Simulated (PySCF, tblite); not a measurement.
**C₅H₆FGaS: geometry, infrared bands and NMR shifts**

Wanted: the infrared bands and NMR shifts of C₅H₆FGaS (`Cc1s[c]([GaH2])cc1F`), by calculation.

Computed with tblite 0.8.0 and PySCF 2.14.0, with density-fitted response routines of our own, on a single molecule in the gas phase. Atoms are numbered from 0 throughout.

## 1. Starting geometry

14 atoms, charge 0, multiplicity 1; geometry from: force field or distance geometry start.

Bonds of the start (Å): C0–C1 1.47, C1–S2 1.75, S2–C3 1.60, C3–Ga4 2.16, C3–C5 1.36, C5–C6 1.35, C6–F7 1.38, C6–C1 1.37, C0–H8 1.13, C0–H9 1.12, C0–H10 1.13, Ga4–H11 1.39, Ga4–H12 1.64, C5–H13 1.12.

## 2. Optimising the geometry with GFN2-xTB

The job: settings as JSON, then the geometry in Å.

```
{"job": {"kind": "relax", "xc": "GFN2-xTB", "basis": "xTB"}, "charge": 0, "multiplicity": 1}
C     -2.731900     0.380500    -0.356600
C     -1.298100     0.145300    -0.163000
S      0.043800     1.137500    -0.695500
C      1.279200     0.284800    -0.141600
Ga     3.417500     0.559100    -0.210600
C      0.718200    -0.789000     0.479500
C     -0.626900    -0.867800     0.474300
F     -1.310900    -1.907300     1.077600
H     -3.317500    -0.583000    -0.336000
H     -3.191400     1.011800     0.444200
H     -2.944600     0.885000    -1.341000
H      4.258700     0.318500    -1.290200
H      4.346500     0.990900     1.067200
H      1.356600    -1.566800     0.969400
```

Started as:

```bash
OMP_NUM_THREADS=1 python probes_run.py task.json out
```

The driver reads the jobs from task.json and runs them one after another.

The program printed:

```text
step      E/eV     max force
  0    -621.54059    6.206
  1    -622.37839    1.533
  2    -622.48258    0.627
  3    -622.52176    0.535
  4    -622.54889    0.374
  5    -622.56303    0.370
  6    -622.58270    0.476
  7    -622.60814    0.701
  8    -622.63593    0.625
  9    -622.65279    0.319
 10    -622.66179    0.286
 11    -622.66769    0.152
 12    -622.67042    0.115
 13    -622.67180    0.074
 14    -622.67274    0.087
 15    -622.67368    0.107
 16    -622.67462    0.085
 17    -622.67530    0.063
 18    -622.67585    0.067
 19    -622.67654    0.075
 20    -622.67755    0.107
 21    -622.67881    0.109
 22    -622.68018    0.093
 23    -622.68164    0.122
 24    -622.68339    0.141
 25    -622.68557    0.120
 26    -622.68798    0.149
 27    -622.69020    0.143
 28    -622.69221    0.125
 29    -622.69437    0.158
 30    -622.69675    0.169
 31    -622.69899    0.131
 32    -622.70081    0.118
 33    -622.70231    0.095
 34    -622.70376    0.114
 35    -622.70519    0.110
 36    -622.70647    0.093
 37    -622.70768    0.097
 38    -622.70911    0.101
 39    -622.71088    0.140
 40    -622.71279    0.135
 41    -622.71444    0.085
 42    -622.71554    0.083
 43    -622.71615    0.115
 44    -622.71691    0.092
 45    -622.71780    0.072
 46    -622.71879    0.093
 47    -622.71957    0.085
 48    -622.72005    0.051
 49    -622.72041    0.053
 50    -622.72081    0.052
 51    -622.72145    0.071
 52    -622.72231    0.081
 53    -622.72320    0.066
 54    -622.72398    0.077
 55    -622.72480    0.091
 56    -622.72479    0.179
 57    -622.72679    0.102
 58    -622.72816    0.087
 59    -622.73168    0.125
 60    -622.73318    0.138
 61    -622.73667    0.144
 62    -622.73630    0.260
 63    -622.73961    0.090
 64    -622.74030    0.080
 65    -622.74234    0.087
 66    -622.74353    0.089
 67    -622.74494    0.083
 68    -622.74603    0.098
 69    -622.74762    0.114
 70    -622.74980    0.108
 71    -622.75310    0.126
 72    -622.75665    0.131
 73    -622.75975    0.122
 74    -622.76196    0.157
 75    -622.76510    0.173
 76    -622.76883    0.154
 77    -622.77313    0.099
 78    -622.77563    0.085
 79    -622.77605    0.111
 80    -622.77701    0.083
 81    -622.77745    0.074
 82    -622.77881    0.052
 83    -622.77946    0.056
 84    -622.78005    0.060
 85    -622.78054    0.058
 86    -622.78121    0.058
 87    -622.78207    0.063
 88    -622.78296    0.063
 89    -622.78371    0.056
 90    -622.78427    0.054
 91    -622.78461    0.047
 92    -622.78503    0.038
 93    -622.78531    0.035
 94    -622.78544    0.030
 95    -622.78555    0.024
 96    -622.78561    0.016
 97    -622.78566    0.011
 98    -622.78569    0.009
```

The steps of the relaxation: (not every step is listed)

```tsv
step	energy from step 0 (eV)	largest force (eV/Å)
0	0.0000	6.2063
1	-0.8378	1.5326
2	-0.9420	0.6271
3	-0.9812	0.5353
4	-1.0083	0.3738
5	-1.0224	0.3699
6	-1.0421	0.4758
7	-1.0676	0.7014
8	-1.0953	0.6247
16	-1.1340	0.0854
24	-1.1428	0.1405
32	-1.1602	0.1180
40	-1.1722	0.1352
48	-1.1795	0.0506
56	-1.1842	0.1786
64	-1.1997	0.0803
72	-1.2161	0.1306
80	-1.2364	0.0831
88	-1.2424	0.0629
93	-1.2447	0.0346
94	-1.2449	0.0297
95	-1.2450	0.0241
96	-1.2450	0.0156
97	-1.2451	0.0114
98	-1.2451	0.0091
```

Close pairs (by a distance rule), those that changed most:

```tsv
bond	before (Å)	after (Å)	change (Å)
Ga4–H11	1.390	1.567	+0.177
C3–Ga4	2.157	1.986	-0.171
S2–C3	1.600	1.746	+0.146
Ga4–H12	1.638	1.568	-0.070
C5–C6	1.347	1.410	+0.062
C5–H13	1.119	1.079	-0.041
C0–H8	1.128	1.088	-0.040
C0–H10	1.126	1.089	-0.038
```

The end geometry stands in the next job.

## 3. Harmonic vibrations with GFN2-xTB

The job: settings as JSON, then the geometry in Å.

```
{"job": {"kind": "ir", "xc": "GFN2-xTB", "basis": "xTB"}, "charge": 0, "multiplicity": 1}
C     -2.579582     0.364096    -0.506574
C     -1.160252     0.086497    -0.165448
S      0.144366     1.056382    -0.754565
C      1.344431     0.096690     0.073526
Ga     3.234432     0.640191    -0.200057
C      0.740753    -0.917026     0.766125
C     -0.661828    -0.908386     0.624116
F     -1.451964    -1.822032     1.221354
H     -3.204401    -0.459667    -0.168553
H     -2.917910     1.281390    -0.024467
H     -2.697686     0.485909    -1.581806
H      3.508948     1.878739    -1.119953
H      4.426847    -0.138801     0.455877
H      1.273167    -1.644456     1.358259
```

The program printed:

```text
mode    cm-1     km/mol
  1      43.7      0.46
  2      65.1      0.11
  3      68.7      0.09
  4     112.1      0.02
  5     185.4      4.05
  6     225.8      9.04
  7     247.5     13.16
  8     295.3      0.77
  9     360.8     40.76
 10     406.3     59.23
 11     408.7     76.97
 12     439.4    120.19
 13     499.4     21.25
 14     568.6      2.40
 15     646.5     33.05
 16     675.9    399.18
 17     709.1      6.58
 18     802.8     10.35
 19     855.2     22.95
 20     908.1     27.53
 21    1033.8      4.43
 22    1095.3     81.78
 23    1115.2      0.03
 24    1172.9      0.51
 25    1362.0    114.29
 26    1400.7     10.75
 27    1442.0     26.35
 28    1458.3     11.26
 29    1468.5      0.34
 30    1585.7     78.70
 31    1615.8    234.80
 32    1664.0    682.33
 33    2999.9     11.80
 34    3025.0      9.89
 35    3041.4      5.71
 36    3091.0      5.45
```

Which atoms move in the most intense modes:

```tsv
cm⁻¹	km/mol	atoms
409	77.0	H11 30 %, H12 26 %, C1 16 %
439	120.2	C3 30 %, H11 18 %, H12 17 %, C1 14 %
676	399.2	H11 48 %, H12 46 %
1095	81.8	C6 17 %, H8 16 %, C1 16 %, H10 13 %
1362	114.3	C6 57 %, C5 21 %, C3 12 %
1586	78.7	C1 42 %, C6 39 %
1616	234.8	H12 52 %, H11 44 %
1664	682.3	H11 54 %, H12 44 %
```

## 4. NMR shieldings: PBE0/pcSseg-1

Settings changed since step 3:

```diff
@@ -1,2 +1,2 @@
-{"job": {"kind": "ir", "xc": "GFN2-xTB", "basis": "xTB"}, "charge": 0, "multiplicity": 1}
+{"job": {"kind": "nmr", "xc": "PBE0", "basis": "pcSseg-1"}, "charge": 0, "multiplicity": 1}
 C     -2.579582     0.364096    -0.506574
```

Level: GIAO PBE0/pcSseg-1 NMR shielding, non-relativistic, gas phase.

The program printed:

```text
coarse grid: 59768 points
cycle   1  E = -2615.9307529506  dE =  6.935e-01  |g| = 1.045e+00  |ddm| = 3.935e+00
cycle   2  E = -2615.8669368651  dE =  6.382e-02  |g| = 1.236e+00  |ddm| = 1.318e+00
cycle   3  E = -2616.0316918873  dE = -1.648e-01  |g| = 1.022e-01  |ddm| = 8.304e-01
cycle   4  E = -2616.0325951092  dE = -9.032e-04  |g| = 6.964e-02  |ddm| = 1.614e-01
cycle   5  E = -2616.0337886101  dE = -1.194e-03  |g| = 1.403e-02  |ddm| = 8.086e-02
cycle   6  E = -2616.0338331591  dE = -4.455e-05  |g| = 5.246e-03  |ddm| = 1.709e-02
cycle   7  E = -2616.0338389259  dE = -5.767e-06  |g| = 1.189e-03  |ddm| = 5.973e-03
final grid: 124912 points
cycle   8  E = -2616.0338761925  dE =  7.827e-07  |g| = 2.059e-03  |ddm| = 3.529e-03
cycle   9  E = -2616.0338731026  dE =  3.090e-06  |g| = 3.923e-03  |ddm| = 6.673e-03
cycle  10  E = -2616.0338773534  dE = -4.251e-06  |g| = 2.540e-04  |ddm| = 4.418e-03
cycle  11  E = -2616.0338773691  dE = -1.574e-08  |g| = 5.452e-05  |ddm| = 2.595e-04
cycle  12  E = -2616.0338773699  dE = -8.258e-10  |g| = 7.817e-06  |ddm| = 6.431e-05
converged SCF energy = -2616.0338773699

GIAO shielding tensors (ppm)
atom      isotropic    diamagn.    paramagn.     s11        s22        s33       span
  0 C      173.853     242.907     -69.054    156.389    176.628    188.543     32.154
  1 C       46.566     269.104    -222.538    -15.581     18.116    137.163    152.744
  2 S      254.472    1059.195    -804.723     93.612    294.962    374.843    281.231
  3 C       33.781     263.828    -230.047    -57.469     -4.463    163.276    220.745
  4 Ga    1237.499    2635.828   -1398.329   1058.249   1247.778   1406.472    348.223
  5 C       54.146     255.242    -201.096    -19.271     40.361    141.348    160.619
  6 C       21.502     250.524    -229.022    -39.520     42.722     61.306    100.826
  7 F      317.109     474.896    -157.788    216.044    316.579    418.703    202.660
  8 H       28.805      28.044       0.761     23.251     28.558     34.605     11.354
  9 H       29.258      27.352       1.906     24.182     27.073     36.517     12.335
 10 H       29.267      27.758       1.510     23.549     28.114     36.139     12.589
 11 H       25.409      26.994      -1.585     20.122     21.464     34.640     14.518
 12 H       25.231      26.727      -1.496     20.292     20.349     35.053     14.761
 13 H       24.219      31.464      -7.245     20.467     24.730     27.460      6.993
```

It took 44 s on 1 thread of Arm Neoverse V2, shared host; peak memory 0.87 GiB.

Shifts follow as δ = σ(reference) − σ, with reference shieldings (ppm) from runs at the same level and on the same kind of geometry: 1H TMS 31.72, 13C TMS 186.9, 19F CFCl3 170.9, 33S CS2 504. The references are single molecules in the gas phase, so shifts against H2O, NH3, PH3, H3PO4 or CFCl3 are not on the usual liquid scales and can be off by tens of ppm. Atoms listed in one row are averaged.

```tsv
atoms	environment	σ (ppm)	δ (ppm)
C6	aromatic carbon bearing fluorine	21.5	165.4
C3	substituted aromatic carbon next to the ring sulfur	33.8	153.1
C1	substituted aromatic carbon next to the ring sulfur	46.6	140.4
C5	aromatic CH	54.1	132.8
C0	methyl carbon on an aromatic ring	173.9	13.1
H13	hydrogen on an aromatic CH	24.22	7.50
H11, H12	hydrogen on a Ga bonded to C	25.32	6.40
H8, H9, H10	hydrogen on a methyl carbon on an aromatic ring	29.11	2.61
S2	aromatic ring sulfur	254	249
Ga4	Ga bonded to C, 2 H	1237	–
F7	aryl fluorine	317.1	-146.2
```

Charges from the same density, by scheme (e):

```tsv
atoms	Mulliken	IAO	Hirshfeld	ESP fit
C0	-0.11	-0.43	-0.12	-0.45
C1	-0.59	-0.18	-0.04	0.04
S2	0.32	0.34	0.09	-0.02
C3	-0.67	-0.42	-0.17	-0.31
Ga4	0.63	0.51	0.40	0.74
C5	-0.04	-0.19	-0.09	-0.31
C6	0.41	0.25	0.06	0.26
F7	-0.28	-0.27	-0.08	-0.17
```

Mayer bond orders: C0–C1 1.04, C1–S2 1.16, S2–C3 1.13, C3–Ga4 0.72, C3–C5 1.53, C5–C6 1.31, C6–F7 0.95, C6–C1 1.49.

Ring of atoms C1, S2, C3, C5, C6: NICS(0) -13.1, NICS(1) -10.8, NICS(1)zz -23.7 ppm (means of both faces).

Orbitals, density, ELF and potential are computed afterwards from the orbital file.

Frontier orbitals at PBE0/pcSseg-1, with the share of their density that lies nearest to each atom:

```tsv
orbital	energy (eV)	lies on
HOMO	-6.86	C1, C3 about 28 % each; C6 19 %; F7 6 %
LUMO	-1.93	Ga4 43 %; H11, H12 about 11 % each; C1, C3, C5 about 8 % each
```

ELF in a plane through or near 12 of the atoms.

Ten even steps from '0' (0.00) to '9' (1.00):
```
0000000000000000000000000000
0000000000000000000000000000
0000000000000000000000000000
0000000000474003420000000000
0000000003999007873100000000
0000010003999206676200000000
0004897100796665885000000000
0019999400248774420056000000
0039999522484652710799300000
0049995117537117355999500000
0018982743736341893698200000
0001233651678248582141000000
0000142112143346236741000000
0000289873045225015620000000
0000599995048995001100000000
0000599994026873000000000000
0000079981001320000000000000
0000003310000000000000000000
0000000000000000000000000000
0000000000000000000000000000
```
The map spans 14.1 Å across and 9.5 Å up, centred on the molecule. Atoms in the plane (x, y in Å): C0 (2.6, -0.6), C1 (1.2, -0.2), S2 (-0.2, -1.3), C3 (-1.3, 0.0), Ga4 (-3.3, -0.6), C5 (-0.7, 1.2), C6 (0.7, 1.1), F7 (1.5, 2.2), H8 (3.2, 0.2), H11 (-3.6, -2.1), H12 (-4.4, 0.5), H13 (-1.2, 2.2).

log10 of the density (e/Å³) in the same plane.

Ten even steps from '0' (-4.0) to '9' (2.2):
```
0000000000000000000000000000
0000000000000000000000000000
0000000000122112332000000000
0000000001333234443200000000
0000111113455445665310000000
0001222223566546875410000000
0012333333566666775422100000
0123444434569668654433200000
0124565544567667654554210000
0124566655676556666665310000
0124456876686566966665310000
0123457976566766667754310000
0012346665556976556654210000
0012346654456765445543200000
0012346654345654334432100000
0002345543334443322221000000
0001233332223332211100000000
0000122222111221000000000000
0000001110000000000000000000
0000000000000000000000000000
```
The map spans 14.1 Å across and 9.5 Å up, centred on the molecule. Atoms in the plane (x, y in Å): C0 (2.6, -0.6), C1 (1.2, -0.2), S2 (-0.2, -1.3), C3 (-1.3, 0.0), Ga4 (-3.3, -0.6), C5 (-0.7, 1.2), C6 (0.7, 1.1), F7 (1.5, 2.2), H8 (3.2, 0.2), H11 (-3.6, -2.1), H12 (-4.4, 0.5), H13 (-1.2, 2.2).

On the surface of density 0.002 e/bohr³ the electrostatic potential runs from -0.68 V near F7 to 2.47 V near Ga4.

## 5. Outcome

| quantity | value |
| --- | --- |
| strongest single infrared mode (GFN2-xTB) | 1664 cm⁻¹, 682 km/mol |
| zero-point energy (GFN2-xTB) | 53.0 kcal/mol |
| 13C shifts against TMS (PBE0/pcSseg-1) | 165.4, 153.1, 140.4, 132.8, 13.1 ppm |
| 1H shifts against TMS (PBE0/pcSseg-1, means over atoms taken as alike) | 7.50, 6.40, 2.61 ppm |
| 33S shifts against CS2 (PBE0/pcSseg-1) | 249 ppm |
| 19F shifts against CFCl3 (PBE0/pcSseg-1) | -146.2 ppm |
| shieldings of Ga (PBE0/pcSseg-1) | Ga4 1237.5 ppm |
| surface potential, least and greatest | -0.68 V and 2.47 V |

In words: Relaxing lowered the energy by 1.245 eV in 98 steps; the close pair that moved most is Ga4–H11, from 1.390 to 1.567 Å. No mode is imaginary among the 36: a minimum at this level. The strongest single mode, at 1664 cm⁻¹, moves mainly H11 and H12. Unscaled tight-binding wavenumbers are off by several per cent, some by more. Its intensities can rank the bands wrongly. At PBE0/pcSseg-1: The largest span, 348 ppm, is at Ga4, where the paramagnetic term is -1398 ppm. NICS(1)zz of -24 ppm above the planar ring from C1 marks a diatropic (aromatic) ring current. At PBE0/pcSseg-1, counted by nearest atom on the grid, the HOMO lies on C1, C3 about 28 % each; C6 19 %, the LUMO on Ga4 43 %; H11, H12 about 11 % each. Spin-orbit coupling is left out, which matters for shieldings and couplings at and beside the heavy atoms.
